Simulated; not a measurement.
# BiIr: a sweep of the k mesh

Aim: hold BiIr and all else fixed and vary the k mesh, to see how far energy and properties move.

Computed with an electronic-structure code (DFT PBE, with the methods named in each step, unless a step's input says otherwise).

1 further run of the same task is left out (set aside as unsound or not needed).

### 1 The system as given

The structure is cubic, space group Fm-3m (No. 225). Conventional cell: a = 5.625 Å, b = 5.625 Å, c = 5.625 Å, α = 90.00°, β = 90.00°, γ = 90.00°. Around Ir (site symmetry m-3m) lie 6 Bi at 2.81 Å. Around Bi (site symmetry m-3m) lie 6 Ir at 2.81 Å.

As a file:

```
Ir Bi
1.0
     0.00000    2.81254    2.81254
     2.81254    0.00000    2.81254
     2.81254    2.81254    0.00000
Ir Bi
1 1
Direct
  0.00000 0.00000 0.00000
  0.50000 0.50000 0.50000
```

The structure (rocksalt type) was typed from a prototype and relaxed by PAW; whether it is the ground state wasn't tested.

Atoms are numbered in the order of the input: Ir1, Bi2.

### 2 With k mesh [4, 4, 4]

input.yaml reads:

```yaml
crystal:
  lattice:
    - [0.0, 2.8125374703, 2.8125374703]
    - [2.8125374703, 0.0, 2.8125374703]
    - [2.8125374703, 2.8125374703, 0.0]
  atoms:
    - { symbol: Ir, position: [0.0, 0.0, 0.0] }
    - { symbol: Bi, position: [0.5, 0.5, 0.5] }
kpoints:
  mp_grid: { grid: [4, 4, 4] }
scf:
  occupations: { method: fermi_dirac, width: 0.08 }
hamiltonian:
  xc: pbe
  pseudopotentials: { kind: all_electron, lapw: { basis_error: 0.0005 } }
output:
  forces: true
  stress: true
  eigenvalues: true
```

Log, shortened:

```text
LAPW: plane waves up to 8.603 Å⁻¹, error target 5.0e-4 eV per atom; small_component_spin mean_spin; Ir in spheres of 1.401 Å, 41 of its electrons in bands, Dirac shells []; Bi in spheres of 1.412 Å, 37 of its electrons in bands, Dirac shells []
[...]
Pseudopotentials: kind: all_electron
Pseudopotential: Ir, LAPW, valence charge 41, Koelling and Harmon's equation, gaussian nucleus
Pseudopotential: Bi, LAPW, valence charge 37, Koelling and Harmon's equation, gaussian nucleus
Functional definition: PBE
[...]
Crystal: 2 atoms, lattice volume = 44.496 Å³
Basis set: ecut = 281.9712246562425 eV, 531 PW (Γ), exchange–correlation at level 2
Bands: 47, of which v1, the nominal top of the filled ones, is band 39 counted from 1 (38 counted from 0)
Symmetry: 48 space group operations
Space group: Fm-3m (ITA 225), of the structure as read, at distance tolerance 3.5e-5 Å
k-points: 8 of 64
[...]
SCF iter   1: F=—  HF=-1070731.717075 eV  |F-HF|=—  |Δ(HF+E_count)|=         —  Δρ=4.72e-2  dr2=2.01e0  ethr=2.58e-3  ⟨swp⟩=2.0  Hψ=2280  notcnv=0
[...]
the basis was enlarged: its passes take 455.1 KiB over the memory plan, 1 of 1 planned eigensolver slots
[...]
SCF iter   8: F=-1070730.982372 eV  HF=-1070730.982372 eV  |F-HF|=7.22e-9  |Δ(HF+E_count)|=   5.73e-8  Δρ=5.49e-6  dr2=6.73e-9  ethr=7.42e-11  ⟨swp⟩=3.0  Hψ=1157  notcnv=0
[...]
SCF converged after 8 iterations
Free energy (F): -1070730.982372 eV
[...]
E sigma→0 (E₀):  -1070730.966991 eV
Entropy (-TS):   -0.030762 eV (-15.381 meV/atom)
Fermi energy:    20.247312 eV
[...]
--- Forces (eV/Å), atoms counted from 1 ---
  atom   1  Ir     0.00000000     0.00000000    -0.00000000
  atom   2  Bi    -0.00000000    -0.00000000    -0.00000000
[...]
--- Stress (GPa, compression-positive) ---
       -1.273910       0.000000       0.000000
        0.000000      -1.273910       0.000000
        0.000000       0.000000      -1.273910
  P = ⅓ Tr σ = -1.2739 GPa (-12.739 kbar)
--- Band table (eV; the first three rows and the last of 8) ---
[...]
```

It took 4.8 s on 1 thread, shared host.

Result: pressure -1.27 GPa; no gap.

### 3 With k mesh [4, 4, 4], PAW files

input.yaml, as its differences from that of step 2:

```diff
@@ -14,3 +14,3 @@
   xc: pbe
-  pseudopotentials: { kind: all_electron, lapw: { basis_error: 0.0005 } }
+  pseudopotentials: { kind: paw }
 output:
@@ -19 +19,2 @@
   eigenvalues: true
+  efg: { contact_densities: true }
```

Log, shortened:

```text
Ir, Bi: output.efg is read without spin–orbit coupling, which moves field gradients at and beside such atoms by some per cent and up to a factor of two; PAW files take it under magnetization.noncollinear and magnetization.spin_orbit
[...]
Pseudopotentials: kind: paw
Pseudopotential: Ir, paw, valence charge 17, recommended cutoff 420 eV (normal)
Pseudopotential: Bi, paw, valence charge 15, recommended cutoff 420 eV (normal)
Functional definition: PBE
[...]
Crystal: 2 atoms, lattice volume = 44.496 Å³
Basis set: ecut = 420 eV, 893 PW (Γ), exchange–correlation on 54×54×54 points (8 copies of the dense FFT grid, shifted against one another)
Bands: 20, of which v1, the nominal top of the filled ones, is band 16 counted from 1 (15 counted from 0)
Symmetry: 48 space group operations
Space group: Fm-3m (ITA 225), of the structure as read, at distance tolerance 3.5e-5 Å
k-points: 8 of 64
[...]
  atom   2  Bi     0.00000000    -0.00000000    -0.00000000
[...]
--- Stress (GPa, compression-positive) ---
       -1.270828       0.000000       0.000000
       -0.000000      -1.270828      -0.000000
        0.000000       0.000000      -1.270828
  P = ⅓ Tr σ = -1.2708 GPa (-12.708 kbar)
--- PAW observables at the nuclei: V_zz in 10²¹ V/m², potentials from the cell's mean, atoms counted from 1 ---
  atom   1  Ir V_zz =    -0.000000   η = 0.0000   by run symmetry: forbidden
            electrostatic potential = -15788.491100 V   contact ρ = 11166138.258858 e/Å³
  atom   2  Bi V_zz =    -0.000000   η = 0.0000   by run symmetry: forbidden
            electrostatic potential = -17837.932672 V   contact ρ = 17906014.415161 e/Å³
--- Band table (eV; the first three rows and the last of 8) ---
  k-point 0: bands = ["-75.3520", "-32.3034", "-32.3034", "-32.3034", "-7.0559", "-7.0559", "-6.9981", "-6.9981", "-6.9981", "2.8245", "13.7643", "13.7643", "13.7643", "14.0192", "14.0192", "17.5881", "17.5881", "17.5881", "19.3093", "23.3701"]
[...]
```

It took 2.7 s on 1 thread, shared host.

Read from it: pressure -1.27 GPa; no gap.

### 4 With k mesh [6, 6, 6]

input.yaml, as its differences from that of step 3:

```diff
@@ -9,3 +9,3 @@
 kpoints:
-  mp_grid: { grid: [4, 4, 4] }
+  mp_grid: { grid: [6, 6, 6] }
 scf:
@@ -14,3 +14,3 @@
   xc: pbe
-  pseudopotentials: { kind: paw }
+  pseudopotentials: { kind: all_electron, lapw: { basis_error: 0.0005 } }
 output:
@@ -19,2 +19 @@
   eigenvalues: true
-  efg: { contact_densities: true }
```

Log, shortened:

```text
LAPW: plane waves up to 8.603 Å⁻¹, error target 5.0e-4 eV per atom; small_component_spin mean_spin; Ir in spheres of 1.401 Å, 41 of its electrons in bands, Dirac shells []; Bi in spheres of 1.412 Å, 37 of its electrons in bands, Dirac shells []
[...]
Pseudopotentials: kind: all_electron
Pseudopotential: Ir, LAPW, valence charge 41, Koelling and Harmon's equation, gaussian nucleus
Pseudopotential: Bi, LAPW, valence charge 37, Koelling and Harmon's equation, gaussian nucleus
Functional definition: PBE
[...]
Crystal: 2 atoms, lattice volume = 44.496 Å³
Basis set: ecut = 281.9712246562425 eV, 531 PW (Γ), exchange–correlation at level 2
Bands: 47, of which v1, the nominal top of the filled ones, is band 39 counted from 1 (38 counted from 0)
Symmetry: 48 space group operations
Space group: Fm-3m (ITA 225), of the structure as read, at distance tolerance 3.5e-5 Å
k-points: 16 of 216
[...]
SCF iter   1: F=—  HF=-1070731.686886 eV  |F-HF|=—  |Δ(HF+E_count)|=         —  Δρ=4.67e-2  dr2=1.96e0  ethr=2.52e-3  ⟨swp⟩=2.0  Hψ=4560  notcnv=0
[...]
the basis was enlarged: its passes take 455.1 KiB over the memory plan, 1 of 1 planned eigensolver slots
[...]
SCF iter   8: F=-1070730.924618 eV  HF=-1070730.924618 eV  |F-HF|=1.86e-8  |Δ(HF+E_count)|=   1.92e-7  Δρ=6.00e-6  dr2=5.87e-9  ethr=7.69e-11  ⟨swp⟩=3.0  Hψ=2305  notcnv=0
[...]
SCF converged after 8 iterations
Free energy (F): -1070730.924618 eV
[...]
E sigma→0 (E₀):  -1070730.911075 eV
Entropy (-TS):   -0.027086 eV (-13.543 meV/atom)
Fermi energy:    20.424044 eV
[...]
--- Forces (eV/Å), atoms counted from 1 ---
  atom   1  Ir     0.00000000    -0.00000000     0.00000000
  atom   2  Bi    -0.00000000     0.00000000    -0.00000000
[...]
--- Stress (GPa, compression-positive) ---
        0.238293       0.000000       0.000000
        0.000000       0.238293      -0.000000
        0.000000      -0.000000       0.238293
  P = ⅓ Tr σ = 0.2383 GPa (2.383 kbar)
--- Band table (eV; the first three rows and the last of 16) ---
[...]
```

Run time: 7.3 s. Hardware: 1 thread, shared host.

This run gives: pressure 0.24 GPa; no gap.

### 5 With k mesh [6, 6, 6], PAW files

input.yaml, as its differences from that of step 4:

```diff
@@ -14,3 +14,3 @@
   xc: pbe
-  pseudopotentials: { kind: all_electron, lapw: { basis_error: 0.0005 } }
+  pseudopotentials: { kind: paw }
 output:
@@ -19 +19,2 @@
   eigenvalues: true
+  efg: { contact_densities: true }
```

Log, shortened:

```text
Ir, Bi: output.efg is read without spin–orbit coupling, which moves field gradients at and beside such atoms by some per cent and up to a factor of two; PAW files take it under magnetization.noncollinear and magnetization.spin_orbit
[...]
Pseudopotentials: kind: paw
Pseudopotential: Ir, paw, valence charge 17, recommended cutoff 420 eV (normal)
Pseudopotential: Bi, paw, valence charge 15, recommended cutoff 420 eV (normal)
Functional definition: PBE
[...]
Crystal: 2 atoms, lattice volume = 44.496 Å³
Basis set: ecut = 420 eV, 893 PW (Γ), exchange–correlation on 54×54×54 points (8 copies of the dense FFT grid, shifted against one another)
Bands: 20, of which v1, the nominal top of the filled ones, is band 16 counted from 1 (15 counted from 0)
Symmetry: 48 space group operations
Space group: Fm-3m (ITA 225), of the structure as read, at distance tolerance 3.5e-5 Å
k-points: 16 of 216
[...]
  atom   2  Bi     0.00000000    -0.00000000    -0.00000000
[...]
--- Stress (GPa, compression-positive) ---
        0.240617      -0.000000      -0.000000
       -0.000000       0.240617      -0.000000
       -0.000000      -0.000000       0.240617
  P = ⅓ Tr σ = 0.2406 GPa (2.406 kbar)
--- PAW observables at the nuclei: V_zz in 10²¹ V/m², potentials from the cell's mean, atoms counted from 1 ---
  atom   1  Ir V_zz =    +0.000000   η = 0.0000   by run symmetry: forbidden
            electrostatic potential = -15788.533648 V   contact ρ = 11166158.745052 e/Å³
  atom   2  Bi V_zz =    +0.000000   η = 0.0000   by run symmetry: forbidden
            electrostatic potential = -17837.985202 V   contact ρ = 17906069.491216 e/Å³
--- Band table (eV; the first three rows and the last of 16) ---
  k-point 0: bands = ["-75.3163", "-32.2697", "-32.2697", "-32.2697", "-7.0285", "-7.0285", "-6.9720", "-6.9720", "-6.9720", "2.8327", "13.7815", "13.7815", "13.7815", "14.0463", "14.0463", "17.5985", "17.5985", "17.5985", "19.3175", "23.3608"]
[...]
```

It took 2.5 s on 1 thread, shared host.

Read from it: pressure 0.24 GPa; no gap.

### 6 With k mesh [9, 9, 9]

input.yaml, as its differences from that of step 5:

```diff
@@ -9,3 +9,3 @@
 kpoints:
-  mp_grid: { grid: [6, 6, 6] }
+  mp_grid: { grid: [9, 9, 9] }
 scf:
@@ -14,3 +14,3 @@
   xc: pbe
-  pseudopotentials: { kind: paw }
+  pseudopotentials: { kind: all_electron, lapw: { basis_error: 0.0005 } }
 output:
@@ -19,2 +19 @@
   eigenvalues: true
-  efg: { contact_densities: true }
```

Log, shortened:

```text
LAPW: plane waves up to 8.603 Å⁻¹, error target 5.0e-4 eV per atom; small_component_spin mean_spin; Ir in spheres of 1.401 Å, 41 of its electrons in bands, Dirac shells []; Bi in spheres of 1.412 Å, 37 of its electrons in bands, Dirac shells []
[...]
Pseudopotentials: kind: all_electron
Pseudopotential: Ir, LAPW, valence charge 41, Koelling and Harmon's equation, gaussian nucleus
Pseudopotential: Bi, LAPW, valence charge 37, Koelling and Harmon's equation, gaussian nucleus
Functional definition: PBE
[...]
Crystal: 2 atoms, lattice volume = 44.496 Å³
Basis set: ecut = 281.9712246562425 eV, 531 PW (Γ), exchange–correlation at level 2
Bands: 47, of which v1, the nominal top of the filled ones, is band 39 counted from 1 (38 counted from 0)
Symmetry: 48 space group operations
Space group: Fm-3m (ITA 225), of the structure as read, at distance tolerance 3.5e-5 Å
k-points: 35 of 729
[...]
SCF iter   1: F=—  HF=-1070731.677493 eV  |F-HF|=—  |Δ(HF+E_count)|=         —  Δρ=4.64e-2  dr2=1.94e0  ethr=2.49e-3  ⟨swp⟩=2.0  Hψ=9975  notcnv=0
[...]
the basis was enlarged: its passes take 455.1 KiB over the memory plan, 1 of 1 planned eigensolver slots
[...]
SCF iter   8: F=-1070730.903696 eV  HF=-1070730.903696 eV  |F-HF|=3.03e-8  |Δ(HF+E_count)|=   2.11e-7  Δρ=6.71e-6  dr2=8.15e-9  ethr=1.10e-10  ⟨swp⟩=3.0  Hψ=5058  notcnv=0
[...]
SCF converged after 8 iterations
Free energy (F): -1070730.903696 eV
[...]
E sigma→0 (E₀):  -1070730.890010 eV
Entropy (-TS):   -0.027372 eV (-13.686 meV/atom)
Fermi energy:    20.468160 eV
[...]
--- Forces (eV/Å), atoms counted from 1 ---
  atom   1  Ir     0.00000000     0.00000000    -0.00000000
  atom   2  Bi    -0.00000000     0.00000000    -0.00000000
[...]
--- Stress (GPa, compression-positive) ---
       -0.059672       0.000000       0.000000
        0.000000      -0.059672       0.000000
        0.000000       0.000000      -0.059672
  P = ⅓ Tr σ = -0.0597 GPa (-0.597 kbar)
--- Band table (eV; the first three rows and the last of 35) ---
[...]
```

It took 14 s on 1 thread, shared host.

This run gives: pressure -0.06 GPa; no gap.

### 7 With k mesh [9, 9, 9], PAW files

input.yaml, as its differences from that of step 6:

```diff
@@ -14,3 +14,3 @@
   xc: pbe
-  pseudopotentials: { kind: all_electron, lapw: { basis_error: 0.0005 } }
+  pseudopotentials: { kind: paw }
 output:
@@ -19 +19,2 @@
   eigenvalues: true
+  efg: { contact_densities: true }
```

Log, shortened:

```text
Ir, Bi: output.efg is read without spin–orbit coupling, which moves field gradients at and beside such atoms by some per cent and up to a factor of two; PAW files take it under magnetization.noncollinear and magnetization.spin_orbit
[...]
Pseudopotentials: kind: paw
Pseudopotential: Ir, paw, valence charge 17, recommended cutoff 420 eV (normal)
Pseudopotential: Bi, paw, valence charge 15, recommended cutoff 420 eV (normal)
Functional definition: PBE
[...]
Crystal: 2 atoms, lattice volume = 44.496 Å³
Basis set: ecut = 420 eV, 893 PW (Γ), exchange–correlation on 54×54×54 points (8 copies of the dense FFT grid, shifted against one another)
Bands: 20, of which v1, the nominal top of the filled ones, is band 16 counted from 1 (15 counted from 0)
Symmetry: 48 space group operations
Space group: Fm-3m (ITA 225), of the structure as read, at distance tolerance 3.5e-5 Å
k-points: 35 of 729
[...]
  atom   2  Bi     0.00000000    -0.00000000     0.00000000
[...]
--- Stress (GPa, compression-positive) ---
       -0.056179      -0.000000       0.000000
       -0.000000      -0.056179       0.000000
        0.000000       0.000000      -0.056179
  P = ⅓ Tr σ = -0.0562 GPa (-0.562 kbar)
--- PAW observables at the nuclei: V_zz in 10²¹ V/m², potentials from the cell's mean, atoms counted from 1 ---
  atom   1  Ir V_zz =    -0.000000   η = 0.0000   by run symmetry: forbidden
            electrostatic potential = -15788.566285 V   contact ρ = 11166139.650173 e/Å³
  atom   2  Bi V_zz =    -0.000000   η = 0.0000   by run symmetry: forbidden
            electrostatic potential = -17837.961455 V   contact ρ = 17906053.300178 e/Å³
--- Band table (eV; the first three rows and the last of 35) ---
  k-point 0: bands = ["-75.2840", "-32.2405", "-32.2405", "-32.2405", "-7.0431", "-7.0431", "-6.9864", "-6.9864", "-6.9864", "2.8281", "13.7977", "13.7977", "13.7977", "14.0628", "14.0628", "17.5935", "17.5935", "17.5935", "19.3180", "23.3599"]
[...]
```

Run time: 3.7 s. Hardware: 1 thread, shared host.

In short: pressure -0.06 GPa; no gap.

### 8 With k mesh [17, 17, 17]

input.yaml, as its differences from that of step 7:

```diff
@@ -9,3 +9,3 @@
 kpoints:
-  mp_grid: { grid: [9, 9, 9] }
+  mp_grid: { grid: [17, 17, 17] }
 scf:
@@ -14,3 +14,3 @@
   xc: pbe
-  pseudopotentials: { kind: paw }
+  pseudopotentials: { kind: all_electron, lapw: { basis_error: 0.0005 } }
 output:
@@ -19,2 +19 @@
   eigenvalues: true
-  efg: { contact_densities: true }
```

Log, shortened:

```text
LAPW: plane waves up to 8.603 Å⁻¹, error target 5.0e-4 eV per atom; small_component_spin mean_spin; Ir in spheres of 1.401 Å, 41 of its electrons in bands, Dirac shells []; Bi in spheres of 1.412 Å, 37 of its electrons in bands, Dirac shells []
[...]
Pseudopotentials: kind: all_electron
Pseudopotential: Ir, LAPW, valence charge 41, Koelling and Harmon's equation, gaussian nucleus
Pseudopotential: Bi, LAPW, valence charge 37, Koelling and Harmon's equation, gaussian nucleus
Functional definition: PBE
[...]
Crystal: 2 atoms, lattice volume = 44.496 Å³
Basis set: ecut = 281.9712246562425 eV, 531 PW (Γ), exchange–correlation at level 2
Bands: 47, of which v1, the nominal top of the filled ones, is band 39 counted from 1 (38 counted from 0)
Symmetry: 48 space group operations
Space group: Fm-3m (ITA 225), of the structure as read, at distance tolerance 3.5e-5 Å
k-points: 165 of 4913
[...]
the basis was enlarged: its passes take 455.1 KiB over the memory plan, 1 of 1 planned eigensolver slots
[...]
SCF iter   8: F=-1070730.901762 eV  HF=-1070730.901762 eV  |F-HF|=2.21e-8  |Δ(HF+E_count)|=   1.76e-7  Δρ=6.39e-6  dr2=8.09e-9  ethr=1.06e-10  ⟨swp⟩=3.0  Hψ=23858  notcnv=0
[...]
SCF converged after 8 iterations
Free energy (F): -1070730.901762 eV
[...]
E sigma→0 (E₀):  -1070730.888601 eV
Entropy (-TS):   -0.026324 eV (-13.162 meV/atom)
Fermi energy:    20.505441 eV
[...]
--- Forces (eV/Å), atoms counted from 1 ---
  atom   1  Ir     0.00000000     0.00000000     0.00000000
  atom   2  Bi    -0.00000000    -0.00000000    -0.00000000
[...]
--- Stress (GPa, compression-positive) ---
        0.106694      -0.000000      -0.000000
       -0.000000       0.106694      -0.000000
       -0.000000      -0.000000       0.106694
  P = ⅓ Tr σ = 0.1067 GPa (1.067 kbar)
--- Band table (eV; the first three rows and the last of 165) ---
[...]
```

It took 55 s on 1 thread, shared host.

Read from it: pressure 0.11 GPa; no gap.

### 9 With k mesh [17, 17, 17], PAW files

input.yaml, as its differences from that of step 8:

```diff
@@ -14,3 +14,3 @@
   xc: pbe
-  pseudopotentials: { kind: all_electron, lapw: { basis_error: 0.0005 } }
+  pseudopotentials: { kind: paw }
 output:
@@ -19 +19,2 @@
   eigenvalues: true
+  efg: { contact_densities: true }
```

Log, shortened:

```text
Ir, Bi: output.efg is read without spin–orbit coupling, which moves field gradients at and beside such atoms by some per cent and up to a factor of two; PAW files take it under magnetization.noncollinear and magnetization.spin_orbit
[...]
Pseudopotentials: kind: paw
Pseudopotential: Ir, paw, valence charge 17, recommended cutoff 420 eV (normal)
Pseudopotential: Bi, paw, valence charge 15, recommended cutoff 420 eV (normal)
Functional definition: PBE
[...]
Crystal: 2 atoms, lattice volume = 44.496 Å³
Basis set: ecut = 420 eV, 893 PW (Γ), exchange–correlation on 54×54×54 points (8 copies of the dense FFT grid, shifted against one another)
Bands: 20, of which v1, the nominal top of the filled ones, is band 16 counted from 1 (15 counted from 0)
Symmetry: 48 space group operations
Space group: Fm-3m (ITA 225), of the structure as read, at distance tolerance 3.5e-5 Å
k-points: 165 of 4913
[...]
  atom   2  Bi     0.00000000    -0.00000000     0.00000000
[...]
--- Stress (GPa, compression-positive) ---
        0.110983       0.000000       0.000000
        0.000000       0.110983      -0.000000
       -0.000000       0.000000       0.110983
  P = ⅓ Tr σ = 0.1110 GPa (1.110 kbar)
--- PAW observables at the nuclei: V_zz in 10²¹ V/m², potentials from the cell's mean, atoms counted from 1 ---
  atom   1  Ir V_zz =    +0.000000   η = 0.0000   by run symmetry: forbidden
            electrostatic potential = -15788.557178 V   contact ρ = 11166145.420196 e/Å³
  atom   2  Bi V_zz =    -0.000000   η = 0.0000   by run symmetry: forbidden
            electrostatic potential = -17837.971652 V   contact ρ = 17906061.178525 e/Å³
--- Band table (eV; the first three rows and the last of 165) ---
  k-point 0: bands = ["-75.2930", "-32.2487", "-32.2487", "-32.2487", "-7.0366", "-7.0366", "-6.9799", "-6.9799", "-6.9799", "2.8301", "13.7934", "13.7934", "13.7934", "14.0579", "14.0579", "17.5955", "17.5955", "17.5955", "19.3184", "23.3601"]
[...]
```

It took 6.9 s on 1 thread, shared host.

This run gives: pressure 0.11 GPa; no gap.

### 10 The sweep in one table

| k mesh | energy from the last row of the method (meV/atom) | pressure (GPa) | SCF cycles, all passes | time |
| --- | --- | --- | --- | --- |
| 4×4×4, LAPW | -39.20 | -1.27 | 8 | 4.8 s |
| 4×4×4, PAW | -39.19 | -1.27 | 6 | 2.7 s |
| 6×6×6, LAPW | -11.24 | 0.24 | 8 | 7.3 s |
| 6×6×6, PAW | -11.31 | 0.24 | 6 | 2.5 s |
| 9×9×9, LAPW | -0.70 | -0.06 | 8 | 14 s |
| 9×9×9, PAW | -0.70 | -0.06 | 6 | 3.7 s |
| 17×17×17, LAPW | 0.00 | 0.11 | 8 | 55 s |
| 17×17×17, PAW | 0.00 | 0.11 | 6 | 6.9 s |

Energies are those extrapolated to zero smearing.

### 11 What came out

| quantity | value |
| --- | --- |
| energy error of the loosest run (LAPW) | -39.2 meV/atom |
| within 1 meV/atom from | k mesh 9×9×9 |
| pressure, lowest to highest (LAPW) | -1.27 to 0.24 GPa |

At the loosest setting in the table the energy misses the tightest run by 39.2 meV/atom; from k mesh 9×9×9 on, all lie within 1 meV/atom of it. The pressure spans 1.51 GPa (LAPW). The tightest run took 55 s against 4.8 s for the loosest. Spin-orbit coupling is left out, though the cell holds Bi; in elements this heavy it can shift bands and gaps by tenths of an eV.
